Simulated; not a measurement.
# GdTa3O: from a guess to a relaxed structure, part 3 of 4

The task: take a trial cell of GdTa3O to zero force and stress.

DFT PBE, scalar-relativistic, plane waves, PAW.

## 4. Full relaxation

The end of the coarse run is made exact in the group found at a tolerance of 0.06 Å and reduced to its primitive cell.

File input.yaml:

```yaml
crystal:
  lattice:
    - [2.2565817977, -5.5744248198, 0.0]
    - [2.2565817977, 5.5744248198, 0.0]
    - [0.0, 0.0, 5.4526832121]
  atoms:
    - { symbol: Gd, position: [0.0, 0.0, 0.5], spin: 7.6 }
    - { symbol: Ta, position: [0.0, 0.0, 0.0] }
    - { symbol: Ta, position: [0.0, 0.5, 0.5] }
    - { symbol: Ta, position: [0.5, 0.0, 0.5] }
    - { symbol: O, position: [0.5, 0.5, 0.0] }
basis:
  ecutwfc: 420
kpoints:
  mp_grid: { grid: [10, 10, 8] }
hamiltonian:
  xc: pbe
scf:
  occupations: { method: gaussian, width: 0.1 }
output:
  forces: true
  stress: true
  eigenvalues: true
  populations: true
magnetization:
  spin_polarized: true
relax:
  adjacent_minimum: "off"
  f_tol: 0.01
  max_steps: 80
  cell: { stress_tol: 0.05 }
```

On the command line:

```bash
dft run input.yaml --threads 1 --pin off --max-ram 2560MiB --backend cpu --events-out ev --progress --plain --runs-dir out
```

The log of the run:

```text
Warning: RAYON_NUM_THREADS=1 ignored (pool sized by the plan → 1); use --threads N
Gd: projections on atomic orbitals take those of the free atom [Kr 4d10] 4f7 5s2 5p6 5d1 6s2, of charge +0.00 (hamiltonian.pseudopotentials.projection_atoms); the dataset's partial waves leave at most 2.5e-4 of an orbital's norm unspanned inside its sphere
Engine: dft, x86_64-unknown-linux-gnu
Pseudopotentials: kind: paw
Pseudopotential: Gd, paw, valence charge 18, recommended cutoff 420 eV (normal), Gd.paw
Pseudopotential: Ta, paw, valence charge 13, recommended cutoff 420 eV (normal), Ta.paw
Pseudopotential: O, paw, valence charge 6, recommended cutoff 420 eV (normal), O.paw
Functional definition: PBE
  parameter kappa = 0.804
  parameter beta = 0.06672455060314922
  exchange = pbe_x(kappa = kappa, mu = beta*pi^2/3)
  correlation = pbe_c(beta = beta)
Crystal: 5 atoms, lattice volume = 137.180 Å³
Basis set: ecut = 420 eV, 2675 PW (Γ), exchange–correlation on 90×90×80 points (8 copies of the dense FFT grid, shifted against one another)
Bands: 43, of which v1, the nominal top of the filled ones, is band 32 counted from 1 (31 counted from 0)
Symmetry: 8 space group operations
Space group: Cmmm (ITA 65), of the structure as read, at distance tolerance 5.2e-5 Å
Magnetic group: BNS 65.481 (UNI 579), of the structure as read, at distance tolerance 5.2e-5 Å
k-points: 155 of 800
Non-local potential: Gd, projectors of the file, l = 0: 3, l = 1: 2, l = 2: 2, l = 3: 3
Non-local potential: Ta, projectors of the file, l = 0: 3, l = 1: 2, l = 2: 2, l = 3: 1
Non-local potential: O, projectors of the file, l = 0: 2, l = 1: 2, l = 2: 1
PAW form: soft (Blöchl's): semilocal exchange-correlation on the pseudo side does not see the compensation charge
PAW one-centre angular grid: Gd, 590 points (default); XC on 64 Gauss nodes
PAW one-centre angular grid: Ta, 590 points (default); XC on 64 Gauss nodes
PAW one-centre angular grid: O, 110 points (default); XC on 64 Gauss nodes
Initial density: superposition of atomic densities (chi_scale 0.1, normalization cell, long waves kept (reshape's long-wave potential 0.08 eV rms))
Starting moments: Σ|m| = 7.6 μB on 1 of 5 sites
Initial wavefunctions: pseudopotential atomic-orbital guess
Functional: x = pbe(κ = 0.804, μ = 0.2195149727645171), c = pbe(β = 0.06672455060314922)
SCF iter   1: F=—  HF=-39706.722454 eV  |F-HF|=—  |Δ(HF+E_count)|=         —  Δρ=1.27e-1 (↑1.27e-1 ↓1.25e-1)  dr2=2.26e2  dr2_m=2.16e-2  M=7.044 μB ∫|m|=7.443 μB  β_m=0.30  ethr=3.10e-3  ⟨swp⟩=6.4  Hψ=51869  notcnv=0
Mixer restart at iter 1: flushing history
preconditioner: auto → Kerker (q_TF=auto, 2.396 Å⁻¹)  [metal: Δε(μ)=0.003 eV  Ē_g=4.723 eV  σ=0.100 eV  W_gap=0.02  n_scr=28 (ndim 8)  ℏωp=17.7 eV  f_vac=0.032  D(μ)=6.73/eV (n_scr^D=54)]
spin=Collinear: Kerker preconditioning applied to the charge; magnetization (m = ρ↑ − ρ↓) channel mixes plain (no charge-response kernel on spin).
SCF iter   2: F=—  HF=-39689.617169 eV  |F-HF|=—  |Δ(HF+E_count)|=    1.71e1  Δρ=4.91e-2 (↑4.88e-2 ↓4.91e-2)  dr2=2.19e1  dr2_m=1.36e-2  M=6.793 μB ∫|m|=7.221 μB  β_m=0.29  ethr=3.10e-3  ⟨swp⟩=3.9  Hψ=36103  notcnv=0  defer=797
SCF iter   3: F=—  HF=-39686.906574 eV  |F-HF|=—  |Δ(HF+E_count)|=    2.71e0  Δρ=2.29e-2 (↑2.18e-2 ↓2.29e-2)  dr2=7.43e0  dr2_m=1.53e-2  M=6.633 μB ∫|m|=7.219 μB  β_m=0.41  ethr=3.10e-3  ⟨swp⟩=3.3  Hψ=27260  notcnv=0  defer=912
SCF iter   4: F=—  HF=-39685.754311 eV  |F-HF|=—  |Δ(HF+E_count)|=    1.15e0  Δρ=1.18e-2 (↑1.12e-2 ↓1.18e-2)  dr2=2.71e0  dr2_m=1.35e-2  M=6.589 μB ∫|m|=7.192 μB  β_m=0.53  ethr=3.10e-3  ⟨swp⟩=3.1  Hψ=23101  notcnv=0  defer=844
SCF iter   5: F=—  HF=-39685.308556 eV  |F-HF|=—  |Δ(HF+E_count)|=   4.46e-1  Δρ=7.96e-3 (↑5.45e-3 ↓7.96e-3)  dr2=6.49e-1  dr2_m=1.26e-2  M=6.603 μB ∫|m|=7.274 μB  β_m=0.77  ethr=3.10e-3  ⟨swp⟩=3.4  Hψ=19183  notcnv=0  defer=831
SCF iter   6: F=—  HF=-39685.431339 eV  |F-HF|=—  |Δ(HF+E_count)|=   1.23e-1  Δρ=5.69e-3 (↑5.69e-3 ↓2.67e-3)  dr2=7.77e-2  dr2_m=1.43e-2  M=6.699 μB ∫|m|=7.430 μB  β_m=0.67  ethr=1.03e-3  ⟨swp⟩=3.6  Hψ=26741  notcnv=0  defer=819
SCF iter   7: F=—  HF=-39685.376786 eV  |F-HF|=—  |Δ(HF+E_count)|=         —  Δρ=2.66e-3 (↑2.16e-3 ↓2.66e-3)  dr2=5.75e-2  dr2_m=4.74e-4  M=6.784 μB ∫|m|=7.568 μB  β_m=0.67  ethr=1.23e-4  ⟨swp⟩=3.0  Hψ=27867  notcnv=0  defer=820
Mixer restart at iter 7: flushing history
SCF iter   8: F=—  HF=-39685.379157 eV  |F-HF|=—  |Δ(HF+E_count)|=   2.37e-3  Δρ=1.77e-3 (↑1.77e-3 ↓1.59e-3)  dr2=1.48e-2  dr2_m=2.20e-4  M=6.798 μB ∫|m|=7.574 μB  β_m=0.71  ethr=9.13e-5  ⟨swp⟩=2.2  Hψ=25209  notcnv=0  defer=795
SCF iter   9: F=—  HF=-39685.380041 eV  |F-HF|=—  |Δ(HF+E_count)|=   8.84e-4  Δρ=1.20e-3 (↑1.14e-3 ↓1.20e-3)  dr2=1.12e-2  dr2_m=6.57e-5  M=6.801 μB ∫|m|=7.577 μB  β_m=0.65  ethr=2.35e-5  ⟨swp⟩=2.0  Hψ=21252  notcnv=0  defer=789
SCF iter  10: F=—  HF=-39685.378846 eV  |F-HF|=—  |Δ(HF+E_count)|=   1.19e-3  Δρ=5.61e-4 (↑3.82e-4 ↓5.61e-4)  dr2=9.55e-4  dr2_m=7.24e-5  M=6.807 μB ∫|m|=7.579 μB  β_m=0.81  ethr=1.78e-5  ⟨swp⟩=2.0  Hψ=22460  notcnv=0  defer=788
SCF iter  11: F=—  HF=-39685.379377 eV  |F-HF|=—  |Δ(HF+E_count)|=   5.31e-4  Δρ=4.13e-4 (↑3.16e-4 ↓4.13e-4)  dr2=7.36e-4  dr2_m=9.62e-6  M=6.805 μB ∫|m|=7.581 μB  β_m=0.76  ethr=1.52e-6  ⟨swp⟩=2.0  Hψ=19983  notcnv=0  defer=784
SCF iter  12: F=—  HF=-39685.379440 eV  |F-HF|=—  |Δ(HF+E_count)|=   6.30e-5  Δρ=1.14e-4 (↑5.98e-5 ↓1.14e-4)  dr2=7.98e-5  dr2_m=3.90e-6  M=6.802 μB ∫|m|=7.582 μB  β_m=0.88  ethr=1.17e-6  ⟨swp⟩=2.0  Hψ=22079  notcnv=0  defer=784
SCF iter  13: F=—  HF=-39685.379466 eV  |F-HF|=—  |Δ(HF+E_count)|=   2.65e-5  Δρ=3.69e-5 (↑3.07e-5 ↓3.69e-5)  dr2=1.54e-5  dr2_m=3.45e-7  M=6.802 μB ∫|m|=7.584 μB  β_m=0.94  ethr=1.27e-7  ⟨swp⟩=2.0  Hψ=16709  notcnv=0  defer=783
SCF iter  14: F=—  HF=-39685.379471 eV  |F-HF|=—  |Δ(HF+E_count)|=   5.07e-6  Δρ=2.15e-5 (↑2.15e-5 ↓1.94e-5)  dr2=7.10e-6  dr2_m=8.04e-8  M=6.802 μB ∫|m|=7.585 μB  β_m=0.97  ethr=2.45e-8  ⟨swp⟩=2.0  Hψ=15664  notcnv=0  defer=783
SCF iter  15: F=—  HF=-39685.379472 eV  |F-HF|=—  |Δ(HF+E_count)|=   5.88e-7  Δρ=1.09e-5 (↑7.51e-6 ↓1.09e-5)  dr2=1.42e-6  dr2_m=2.36e-8  M=6.802 μB ∫|m|=7.586 μB  β_m=0.99  ethr=1.13e-8  ⟨swp⟩=2.0  Hψ=16910  notcnv=0  defer=783
SCF iter  16: F=—  HF=-39685.379472 eV  |F-HF|=—  |Δ(HF+E_count)|=   2.20e-7  Δρ=4.15e-6 (↑3.08e-6 ↓4.15e-6)  dr2=2.09e-7  dr2_m=1.30e-9  M=6.802 μB ∫|m|=7.586 μB  β_m=0.99  ethr=2.25e-9  ⟨swp⟩=2.0  Hψ=16104  notcnv=0  defer=783
iter 17 did not close the SCF: its close was put off until two iterations running show no level that it waits for move by more than its bar (scf_convergence_deferred on its scf_iter line)
SCF iter  17: F=-39685.379472 eV  HF=-39685.379472 eV  |F-HF|=4.15e-9  |Δ(HF+E_count)|=   1.37e-8  Δρ=1.41e-6 (↑9.08e-7 ↓1.41e-6)  dr2=1.06e-8  dr2_m=2.81e-10  M=6.802 μB ∫|m|=7.586 μB  β_m=0.98  ethr=1.59e-10  ⟨swp⟩=12.2  Hψ=68962  notcnv=0
iter 18 did not close the SCF: its close was put off until two iterations running show no level that it waits for move by more than its bar (scf_convergence_deferred on its scf_iter line)
SCF iter  18: F=-39685.379472 eV  HF=-39685.379472 eV  |F-HF|=1.08e-9  |Δ(HF+E_count)|=  6.98e-10  Δρ=5.98e-7 (↑5.25e-7 ↓5.98e-7)  dr2=2.54e-9  dr2_m=1.02e-10  M=6.802 μB ∫|m|=7.586 μB  β_m=0.99  ethr=1.69e-11  ⟨swp⟩=1.8  Hψ=34600  notcnv=0
SCF iter  19: F=-39685.379472 eV  HF=-39685.379472 eV  |F-HF|=1.67e-9  |Δ(HF+E_count)|=  8.88e-10  Δρ=6.41e-7 (↑5.37e-7 ↓6.41e-7)  dr2=1.82e-9  dr2_m=2.07e-11  M=6.802 μB ∫|m|=7.586 μB  ethr=4.03e-12  ⟨swp⟩=1.1  Hψ=32873  notcnv=0
SCF 1 converged in 19 iterations: F = -39685.379472 eV  dr2 = 1.82e-9
relax step   1: F+E_penalty+E_count = -39685.37947225 eV  Δ(F+E_penalty+E_count) = +0.000e0 eV  max|allowed force component| = 1.010e-29 eV/Å  Δτ_max = 0.0000 Å  P = -0.147 GPa  Ω = 137.180 Å³  (19 SCF iters, dr2 threshold 1.00e-7 eV, accepted)
[... 21 lines left out ...]
relax step   2: F+E_penalty+E_count = -39685.38114514 eV  Δ(F+E_penalty+E_count) = -1.673e-3 eV  max|allowed force component| = 4.145e-29 eV/Å  Δτ_max = 0.0000 Å  P = -0.007 GPa  Ω = 137.982 Å³  energy of the carried Pulay correction = -6.486e-4 eV  (11 SCF iters, dr2 threshold 5.00e-7 eV, accepted)
[... 16 lines left out ...]
relax step   3: F+E_penalty+E_count = -39685.38139592 eV  Δ(F+E_penalty+E_count) = -2.508e-4 eV  max|allowed force component| = 3.207e-29 eV/Å  Δτ_max = 0.0000 Å  P = +0.032 GPa  Ω = 137.915 Å³  energy of the carried Pulay correction = -5.890e-4 eV  (10 SCF iters, dr2 threshold 4.70e-8 eV, accepted)
[... 15 lines left out ...]
relax step   4: F+E_penalty+E_count = -39685.38202698 eV  Δ(F+E_penalty+E_count) = -6.311e-4 eV  max|allowed force component| = 3.459e-29 eV/Å  Δτ_max = 0.0000 Å  P = +0.040 GPa  Ω = 137.915 Å³  stress off target by 5.46e-2 GPa  SCF on the basis re-selected at this cell (its energy is not comparable with the rows above)  (10 SCF iters)
[... 17 lines left out ...]
relax step   5: F+E_penalty+E_count = -39685.38194375 eV  Δ(F+E_penalty+E_count) = +8.323e-5 eV  max|allowed force component| = 1.010e-29 eV/Å  Δτ_max = 0.0000 Å  P = +0.001 GPa  Ω = 138.060 Å³  energy of the carried Pulay correction = -1.065e-4 eV  (11 SCF iters, dr2 threshold 7.44e-9 eV, accepted)
[... 10 lines left out ...]
relax step   6: F+E_penalty+E_count = -39685.38204915 eV  Δ(F+E_penalty+E_count) = -1.054e-4 eV  max|allowed force component| = 1.893e-30 eV/Å  Δτ_max = 0.0000 Å  P = +0.001 GPa  Ω = 138.060 Å³  stress off target by 9.43e-3 GPa  SCF on the basis re-selected at this cell (its energy is not comparable with the rows above)  (6 SCF iters)
basis re-selected at this cell: Δ(F+E_penalty+E_count) = -1.054e-4 eV, ΔP = +0.001 GPa vs the last step (what re-selecting the basis moved, of the pressure what is left beyond the Pulay correction that the steps carried, after the strain that the cell walked since its last selection, with what the two solves' SCF thresholds leave and, on support functions, any second-order correction that the steps lacked; it is no measure of the basis error at this ecutwfc). This SCF's stress stands 9.43e-3 GPa from its target on what of the cell is left free (relax.cell.stress_tol is 5.00e-2 GPa) and its largest allowed force component is 1.89e-30 eV/Å (relax.f_tol is 1.00e-2 eV/Å): within both
SCF converged after 6 iterations
Magnetization: 6.8184 μB (34.9092 up, 28.0908 down)
Absolute magnetization: 7.6234 μB (∫|ρ↑−ρ↓|, with the PAW one-centre terms)
Spin contamination: 0.3752 ħ² per cell (⟨S²⟩ above its minimum at these occupations)
Per-site moments (μB) at R_I (Å): [(6.865561208828888, 1.1285643278388278), (-0.1989213043456561, 0.9277249363921181), (0.013977107817748276, 0.9277249363921181), (0.013977107817748755, 0.9277249363921181), (0.032613204649882585, 0.9277249363921181)]
Free energy (F): -39685.382049 eV
Harris-Foulkes:  -39685.382049 eV  (|F-HF|=2.91e-11)
Internal energy: -39685.354099 eV  (E = F + TS)
E sigma→0 (E₀):  -39685.368074 eV
Entropy (-TS):   -0.027950 eV (-5.590 meV/atom)
Fermi energy:    9.319282 eV
--- Per-component energies (eV) ---
  E_band       = -763.869987
  E_kinetic    = 1670.352362
  E_local      = -6435.413158  (includes V_loc(G=0)·N_el)
  E_nonlocal   = 389.306331
  E_hartree    = 2519.492825
  E_xc         = -954.589493
  E_vxc        = -948.821393  (∫ρ·V_xc dr)
  E_paw        = -31797.897315  (= ΣΔE_a)
  E_vpaw       = -478.282857  (= ΣTr[D̂ρ^β])
  E_aug_tail   = 0.002737  (compensation charges beyond the density's cutoff)
  E_ewald      = -5076.608387
  E_smearing   = -0.027950  (= −TS)
  E_closure    = 0.000000  (closes the sum)
  Σ components = -39685.382049   (vs F -39685.382049, Δ=0.00e0)
--- Forces (eV/Å), atoms counted from 1 ---
  atom   1  Gd     0.00000000     0.00000000     0.00000000
  atom   2  Ta     0.00000000     0.00000000     0.00000000
  atom   3  Ta     0.00000000     0.00000000     0.00000000
  atom   4  Ta     0.00000000     0.00000000     0.00000000
  atom   5  O      0.00000000     0.00000000     0.00000000
  max |Σ_I F_I| component: 6.31e-30 eV/Å
--- Stress (GPa, compression-positive) ---
       -0.009430       0.000000       0.000000
        0.000000       0.006090       0.000000
        0.000000       0.000000       0.007241
  P = ⅓ Tr σ = 0.0013 GPa (0.013 kbar)
--- Band table (eV; the first three rows and the last of 310) ---
  k-point 0 ↑: bands = ["-59.5012", "-58.5984", "-57.8906", "-34.9789", "-27.4982", "-26.0089", "-25.9712", "-25.7548", "-25.2618", "-25.1777", "-24.5225", "-24.4189", "-22.3295", "-12.5557", "-12.4798", "-12.4406", "-8.4148", "4.2777", "5.4831", "5.4887", "5.4900", "5.5181", "5.5412", "5.6218", "5.6473", "5.7453", "5.8949", "5.9118", "6.1495", "6.4087", "6.6087", "7.2605", "7.3372", "8.0719", "8.4763", "8.8281", "10.3958", "10.6802", "10.8186", "11.5088", "11.6102", "11.7369", "12.2379"]
[... 3 lines left out ...]
--- Relaxed structure (4 steps of the walk, 4 accepted, 2 SCFs on fresh bases) ---
  F+E_penalty+E_count = -39685.38204915 eV   max|allowed force component| = 1.893e-30 eV/Å   (the final SCF, on the basis selected at the relaxed cell)
  cell:  # Å, volume = 138.0602 Å³
    - [2.249030148829377, -5.609327061792896, 0.0]
    - [2.249030148829377, 5.609327061792896, 0.0]
    - [0.0, 0.0, 5.471827044067043]
  atoms:
    - { symbol: Gd, position: [6.134331797496647e-36, 6.134331797496647e-36, 0.5] }
    - { symbol: Ta, position: [-3.387217992530758e-35, -3.387217992530758e-35, 0.0] }
    - { symbol: Ta, position: [0.0, 0.5, 0.5] }
    - { symbol: Ta, position: [0.5, 0.0, 0.5] }
    - { symbol: O, position: [0.5, 0.5, 0.0] }
--- Löwdin populations: 5 sites ---
  site symbol       q [e]    m [muB]
     0     Gd     18.2207     7.1073
     1     Ta     12.2241    -0.4251
     2     Ta     12.8357     0.0520
     3     Ta     12.8357     0.0520
     4      O      6.6586     0.0372
  spilling = 0.003573 (of n_electrons = 63.000000)
```

It took 12 min on 1 thread of Intel Xeon Platinum 8259CL at 2.50GHz (Skylake/Cascade Lake), shared host; peak memory 1.4 GiB.

Step by step:

| step | energy from step 1 (eV/cell) | largest force component (eV/Å) | pressure (GPa) | volume (Å³) |
| --- | --- | --- | --- | --- |
| 1 | 0.0000 | 0.0000 | -0.15 | 137.18 |
| 2 | -0.0017 | 0.0000 | -0.01 | 137.98 |
| 3 | -0.0019 | 0.0000 | 0.03 | 137.91 |
| 4 | -0.0026 | 0.0000 | 0.04 | 137.91 |
| 5 | -0.0025 | 0.0000 | 0.00 | 138.06 |
| 6 | -0.0026 | 0.0000 | 0.00 | 138.06 |

Step 1 is the start. Steps 4, 6 each repeat the geometry before them on a plane-wave basis chosen anew, so the energy can jump there without any move.

Lengths and angles in the start's conventional setting:

|  | before | after | change |
| --- | --- | --- | --- |
| a (Å) | 4.513 | 4.498 | -0.3 % |
| b (Å) | 11.149 | 11.219 | +0.6 % |
| c (Å) | 5.453 | 5.472 | +0.4 % |
| volume (Å³/atom) | 27.44 | 27.61 | +0.6 % |
| shortest distance (Å) | 2.257 | 2.249 | -0.3 % |
| space group (0.01 Å) | Cmmm | Cmmm | same |

The run keeps the 8 symmetry operations of the start, so it could not have lowered the symmetry.

By site:

| atom | moment in the atom's sphere (μB) | Löwdin electrons |
| --- | --- | --- |
| Gd1 | 6.87 | 18.22 |
| Ta2 | -0.20 | 12.22 |
| Ta3 | 0.01 | 12.84 |
| Ta4 | 0.01 | 12.84 |
| O5 | 0.03 | 6.66 |

The Löwdin counts miss 0.23 of the 63 electrons, which the atomic orbitals do not span, so they are no charges.

(Continued in part 4 of 4.)
